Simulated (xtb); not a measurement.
# C2H5BOSi (SMILES BC1=C([SiH3])O1) at GFN2-xTB

We compute a geometry optimisation of C2H5BOSi. 

The calculation is run with xtb 6.7.1 later snapshot.

### Step 1. Starting point

The species is C2H5BOSi (10 atoms), meant as a singlet with charge 0. As SMILES, `BC1=C([SiH3])O1`. All atoms were displaced at random from a relaxed shape. The run starts from this shape.

Bond lengths: B1–C2 1.557 Å, C2–C3 1.273 Å, C3–Si4 1.940 Å, C3–O5 1.357 Å, B1–H6 1.076 Å, B1–H7 1.135 Å, Si4–H8 1.426 Å, Si4–H9 1.390 Å, Si4–H10 1.381 Å. Some angles: B1–C2–C3 173.7°, C2–C3–Si4 145.7°, C2–C3–O5 82.4°, Si4–C3–O5 131.5°, C2–B1–H6 110.1°, C2–B1–H7 124.0°, C3–Si4–H8 104.9°, C3–Si4–H9 106.8°, C3–Si4–H10 105.6°, H6–B1–H7 125.6°. A long bond or contact: C2–O5 1.733 Å.

### Step 2. A geometry optimisation at GFN2-xTB

The input, xcontrol:

```
$chrg 0
$spin 0
$opt
   hessian=swart
$end
```

The input, geom.xyz:

```xyz
10

B     -1.519570     1.398540    -1.382280
C     -0.439580     0.608970    -0.586590
C      0.485190    -0.089170    -0.058640
Si     0.950500    -1.315220     1.371610
O      1.254520     0.584570    -0.950450
H     -2.489210     1.245790    -0.940710
H     -1.285330     2.114180    -2.231430
H     -0.258410    -2.014150     1.662160
H      1.314190    -0.538320     2.465770
H      1.992340    -2.078690     0.881730
```

Started as:

```bash
xtb --opt tight --gfn 2 -I xcontrol -- geom.xyz > geom.out
```

The log of the run:

```text
* xtb version 6.7.1
[...]
          :  # basis functions                  31          :
[...]
          :  # electrons                        26          :
[...]
          :  Hamiltonian                  GFN2-xTB          :
[...]
          :  net charge                          0          :
          :  unpaired electrons                  0          :
[...]
   *** convergence criteria satisfied after 14 iterations ***
[...]
   *** GEOMETRY OPTIMIZATION CONVERGED AFTER 37 ITERATIONS ***
[...]
   *** convergence criteria satisfied after 3 iterations ***
[...]
         ::                     SUMMARY                     ::
         :::::::::::::::::::::::::::::::::::::::::::::::::::::
         :: total energy             -13.744291954209 Eh    ::
         :: gradient norm              0.000378568170 Eh/a0 ::
         :: HOMO-LUMO gap              1.955644665933 eV    ::
         ::.................................................::
         :: SCC energy               -13.904778107252 Eh    ::
         :: -> isotropic ES            0.055346383080 Eh    ::
         :: -> anisotropic ES          0.001087386379 Eh    ::
         :: -> anisotropic XC          0.002085712145 Eh    ::
         :: -> dispersion             -0.005429921865 Eh    ::
         :: repulsion energy           0.160486153043 Eh    ::
         :: add. restraining           0.000000000000 Eh    ::
         :: total charge              -0.000000000000 e     ::
         :::::::::::::::::::::::::::::::::::::::::::::::::::::
[...]
        13        2.0000           -0.3727642             -10.1434 (HOMO)
        14                         -0.3008956              -8.1878 (LUMO)
[...]
     #   Z          covCN         q      C6AA      α(0)
     1   5          2.785     0.193    18.393     7.170
     2   6          2.681    -0.002    28.046     8.666
     3   6          2.713     0.073    26.349     8.402
     4  14          3.635     0.451    98.877    19.073
     5   8          1.648    -0.355    19.999     6.037
     6   1          0.939    -0.085     5.058     3.516
     7   1          0.940    -0.071     4.634     3.365
     8   1          0.919    -0.078     4.853     3.445
     9   1          0.919    -0.063     4.431     3.292
    10   1          0.919    -0.063     4.430     3.292
[...]
molecular dipole:
                 x           y           z       tot (Debye)
 q only:       -0.279      -0.987       0.950
   full:       -0.050      -0.946       0.927       3.368
molecular quadrupole (traceless):
[...]
          | TOTAL ENERGY              -13.744291954209 Eh   |
          | GRADIENT NORM               0.000378568170 Eh/α |
          | HOMO-LUMO GAP               1.955644665933 eV   |
           -------------------------------------------------
[...]
```

Standard error:

```text
normal termination of xtb
```

Wall time 0.13 s (1 thread of Arm Neoverse V2, shared host).

The path in brief:

| step | energy from the first frame kept (eV) |
| --- | --- |
| 0 | 0.0000 |
| 2 | -0.5632 |
| 4 | -0.5956 |
| 6 | -0.6152 |
| 8 | -0.6225 |
| 10 | -0.6257 |
| 12 | -0.6266 |
| 14 | -0.6273 |
| 16 | -0.6281 |
| 18 | -0.6286 |
| 20 | -0.6293 |
| 22 | -0.6296 |
| 24 | -0.6298 |
| 26 | -0.6301 |
| 28 | -0.6302 |
| 30 | -0.6304 |
| 32 | -0.6305 |
| 34 | -0.6306 |
| 36 | -0.6306 |

After the run. Bond lengths: B1–C2 1.471 Å, C2–C3 1.313 Å, C3–Si4 1.875 Å, C3–O5 1.343 Å, B1–H6 1.170 Å, B1–H7 1.167 Å, Si4–H8 1.461 Å, Si4–H9 1.462 Å, Si4–H10 1.462 Å. Some angles: B1–C2–C3 170.0°, C2–C3–Si4 155.4°, C2–C3–O5 73.4°, Si4–C3–O5 131.2°, C2–B1–H6 115.9°, C2–B1–H7 121.7°, C3–Si4–H8 105.4°, C3–Si4–H9 106.9°, C3–Si4–H10 106.8°, H6–B1–H7 122.3°. A long bond or contact: C2–O5 1.587 Å.

### Step 3. Outcome

Level: GFN2-xTB.

| quantity | value |
| --- | --- |
| total energy at the end | -13.74429 Eh |
| dipole moment | 3.37 D |
| HOMO energy | -10.14 eV |
| LUMO energy | -8.19 eV |
| HOMO–LUMO gap | 1.96 eV |
| dispersion energy | -14.26 kJ/mol |
| mean polarisability (D4 model) | 66.3 bohr³ |

**Reading.** At the final geometry: Bond lengths: B1–C2 1.471 Å, C2–C3 1.313 Å, C3–Si4 1.875 Å, C3–O5 1.343 Å, B1–H6 1.170 Å, B1–H7 1.167 Å, Si4–H8 1.461 Å, Si4–H9 1.462 Å, Si4–H10 1.462 Å. Some angles: B1–C2–C3 170.0°, C2–C3–Si4 155.4°, C2–C3–O5 73.4°, Si4–C3–O5 131.2°, C2–B1–H6 115.9°, C2–B1–H7 121.7°, C3–Si4–H8 105.4°, C3–Si4–H9 106.9°, C3–Si4–H10 106.8°, H6–B1–H7 122.3°. A long bond or contact: C2–O5 1.587 Å. The optimisation took 37 steps and changed the energy by -0.631 eV.
